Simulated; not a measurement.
**No⁺ in [Hg] 5f14 6p5.75 7s1 6d0.25: an all-electron calculation**

What are the levels of the nobelium ion No+, how large are its shells, and how does its energy divide?

The numbers are computed with a radial shooting solver on a logarithmic mesh, Libxc functionals (Dirac Kohn-Sham, revPBE, spin-unpolarised, spherical densities, point nucleus; open shells fill j = l - 1/2 first), except any that are marked as measured or tabulated.

### 1 The atom as given

```
element       : nobelium (Z = 102)
charge        : +1
electrons     : 101
configuration : [Hg] 5f14 6p5.75 7s1 6d0.25
```

In the logs a row gives level, spin channel, occupation and eigenvalue; Etot, Ekin, Encl (electron-nucleus), Eh (Hartree) and Exc are energies, all in hartree; err is the last residual, it the number of iterations.

### 2 The run

The run's settings:

```text
Z 102
configuration [Hg] 5f14 6p5.75 7s1 6d0.25 7p0 6f0 7d0
relativity Dirac
functional pbe_r,pbe
spin unpolarised
j_filling energy
nucleus point
c 137.035999084
```

Command:

```
python run_ks.py task.json out
```

The same process makes all the runs of this session.

Output:

```text
1s1/2   1   2.0000       -5512.77318274
2s1/2   1   2.0000       -1072.51127311
2p1/2   1   2.0000       -1036.58592717
2p3/2   1   4.0000        -797.72879193
3s1/2   1   2.0000        -279.30730362
3p1/2   1   2.0000        -263.16365954
3p3/2   1   4.0000        -206.64112771
3d3/2   1   4.0000        -182.53474787
3d5/2   1   6.0000        -171.87919349
4s1/2   1   2.0000         -75.32255242
4p1/2   1   2.0000         -67.87064289
4p3/2   1   4.0000         -52.39030835
4d3/2   1   4.0000         -41.01467614
4d5/2   1   6.0000         -38.30718105
4f5/2   1   6.0000         -23.31698507
4f7/2   1   8.0000         -22.55602230
5s1/2   1   2.0000         -17.58984841
5p1/2   1   2.0000         -14.49531561
5p3/2   1   4.0000         -10.42368310
5d3/2   1   4.0000          -5.99529761
5d5/2   1   6.0000          -5.39993074
5f5/2   1   6.0000          -0.53644283
5f7/2   1   8.0000          -0.45045654
6s1/2   1   2.0000          -2.62064045
6p1/2   1   2.0000          -1.70105851
6p3/2   1   3.7500          -1.08987963
7s1/2   1   1.0000          -0.36431796
6d3/2   1   0.2500          -0.24385861
6d5/2   1   0.0000          -0.21990271
7p1/2   1   0.0000          -0.22659521
7p3/2   1   0.0000          -0.18311270
6f5/2   1   0.0000          -0.04063184
6f7/2   1   0.0000          -0.04055834
7d3/2   1   0.0000          -0.07306215
7d5/2   1   0.0000          -0.06934946
Etot -36812.3272642643
Ekin 48538.88844496
Encl -98258.59843659576
Eh 13492.138412527062
Exc -584.7556851556045
err 4.117644754151668e-10
it 16
```

Residual by iteration: 2.4e+01, 1.2e+01, 2.4e+00, 3.8e-01, 4.0e-01, 6.3e-03, 8.7e-03, 2.2e-03, 1.2e-03, 2.6e-04, 3.7e-05, 1.5e-06, 4.9e-08, 3.3e-08, 4.1e-10, 4.1e-10.

### 3 Shells

Sizes of the orbitals, from the radial functions (bohr):

| level | occupation | energy (eV) | <r> | outermost maximum (interpolated) | 90 % within | nodes |
| --- | --- | --- | --- | --- | --- | --- |
| 1s1/2 | 2 | -150010 | 0.01157 | 0.00659 | 0.0217 | 0 |
| 2s1/2 | 2 | -29185 | 0.04770 | 0.0410 | 0.0762 | 1 |
| 2p1/2 | 2 | -28207 | 0.03802 | 0.0283 | 0.0654 | 0 |
| 2p3/2 | 4 | -21707 | 0.04974 | 0.0386 | 0.0810 | 0 |
| 3s1/2 | 2 | -7600.3 | 0.1251 | 0.117 | 0.185 | 2 |
| 3p1/2 | 2 | -7161.0 | 0.1168 | 0.107 | 0.178 | 1 |
| 3p3/2 | 4 | -5623.0 | 0.1377 | 0.128 | 0.207 | 1 |
| 3d3/2 | 4 | -4967.0 | 0.1180 | 0.0973 | 0.184 | 0 |
| 3d5/2 | 6 | -4677.1 | 0.1240 | 0.102 | 0.191 | 0 |
| 4s1/2 | 2 | -2049.6 | 0.2695 | 0.259 | 0.386 | 3 |
| 4p1/2 | 2 | -1846.9 | 0.2665 | 0.254 | 0.387 | 2 |
| 4p3/2 | 4 | -1425.6 | 0.3060 | 0.292 | 0.441 | 2 |
| 4d3/2 | 4 | -1116.1 | 0.2991 | 0.278 | 0.442 | 1 |
| 4d5/2 | 6 | -1042.4 | 0.3103 | 0.289 | 0.457 | 1 |
| 4f5/2 | 6 | -634.49 | 0.2921 | 0.240 | 0.448 | 0 |
| 4f7/2 | 8 | -613.78 | 0.2974 | 0.245 | 0.455 | 0 |
| 5s1/2 | 2 | -478.64 | 0.5455 | 0.524 | 0.769 | 4 |
| 5p1/2 | 2 | -394.44 | 0.5612 | 0.534 | 0.797 | 3 |
| 5p3/2 | 4 | -283.64 | 0.6440 | 0.609 | 0.915 | 3 |
| 5d3/2 | 4 | -163.14 | 0.7010 | 0.642 | 1.02 | 2 |
| 5d5/2 | 6 | -146.94 | 0.7290 | 0.666 | 1.06 | 2 |
| 6s1/2 | 2 | -71.311 | 1.206 | 1.10 | 1.72 | 5 |
| 6p1/2 | 2 | -46.288 | 1.345 | 1.19 | 1.95 | 4 |
| 6p3/2 | 3.75 | -29.657 | 1.640 | 1.42 | 2.40 | 4 |
| 5f5/2 | 6 | -14.597 | 1.032 | 0.778 | 1.66 | 1 |
| 5f7/2 | 8 | -12.258 | 1.076 | 0.795 | 1.74 | 1 |
| 7s1/2 | 1 | -9.914 | 3.393 | 2.92 | 4.96 | 6 |
| 6d3/2 | 0.25 | -6.636 | 2.866 | 2.07 | 4.60 | 3 |
| 7p1/2 | 0 | -6.166 | 4.318 | 3.65 | 6.38 | 5 |
| 6d5/2 | 0 | -5.984 | 3.113 | 2.25 | 5.00 | 3 |
| 7p3/2 | 0 | -4.983 | 5.130 | 4.44 | 7.48 | 5 |

Radial density 4πr²ρ:

| r (bohr) | 4πr²ρ (e/bohr) |
| --- | --- |
| 0.000492 | 18.32 |
| 0.000802 | 32.94 |
| 0.00131 | 56.88 |
| 0.00213 | 91.99 |
| 0.00347 | 133.9 |
| 0.00565 | 165.6 |
| 0.00928 | 164.0 |
| 0.0151 | 145.6 |
| 0.0246 | 174.9 |
| 0.0401 | 199.5 |
| 0.0653 | 165.7 |
| 0.106 | 200.7 |
| 0.173 | 132.8 |
| 0.282 | 141.6 |
| 0.460 | 56.91 |
| 0.750 | 45.05 |
| 1.23 | 18.02 |
| 2.01 | 4.320 |
| 3.27 | 0.6778 |
| 5.32 | 0.09131 |

Slater integrals of the outer shells (eV):

| integral | shells | value |
| --- | --- | --- |
| F0 | 6d3/2, 6d3/2 | 8.667 |
| F2 | 6d3/2, 6d3/2 | 4.334 |
| F4 | 6d3/2, 6d3/2 | 2.791 |
| F0 | 6d3/2, 7s1/2 | 7.756 |
| G2 | 6d3/2, 7s1/2 | 3.252 |
| F0 | 6d3/2, 5f7/2 | 11.248 |
| F2 | 6d3/2, 5f7/2 | 3.093 |
| F4 | 6d3/2, 5f7/2 | 1.549 |
| G1 | 6d3/2, 5f7/2 | 1.767 |
| G3 | 6d3/2, 5f7/2 | 1.257 |

X-ray form factor f at sin θ/λ (1/Å): 0.05: 99.82, 0.15: 92.46, 0.25: 82.79, 0.4: 69.19, 0.6: 55.85, 1: 40.13, 1.5: 28.88.

### 4 What came out

| quantity | value |
| --- | --- |
| total energy | -36812.3273 hartree |
| exchange-correlation share of it | 1.59 % |
| −T/E | 1.3185 |
| highest occupied level | 6d3/2, -6.636 eV |
| most extended occupied level | 7s1/2, <r> = 3.39 bohr |
| radius at density 0.001 e/bohr³ | 4.36 bohr |
| maxima of the radial density | 5 |

What this shows: 7 principal shells are occupied and 5 maxima appear in the radial density; where shells overlap, one shows as a shoulder or not at all. Relativity lifts −T/E to 1.319. This is not the tabulated ground configuration, so its levels and sizes aren't those of the ground state, and no measured value stands beside it.

The run behind this needed 0.26 s on one thread (processor not recorded).
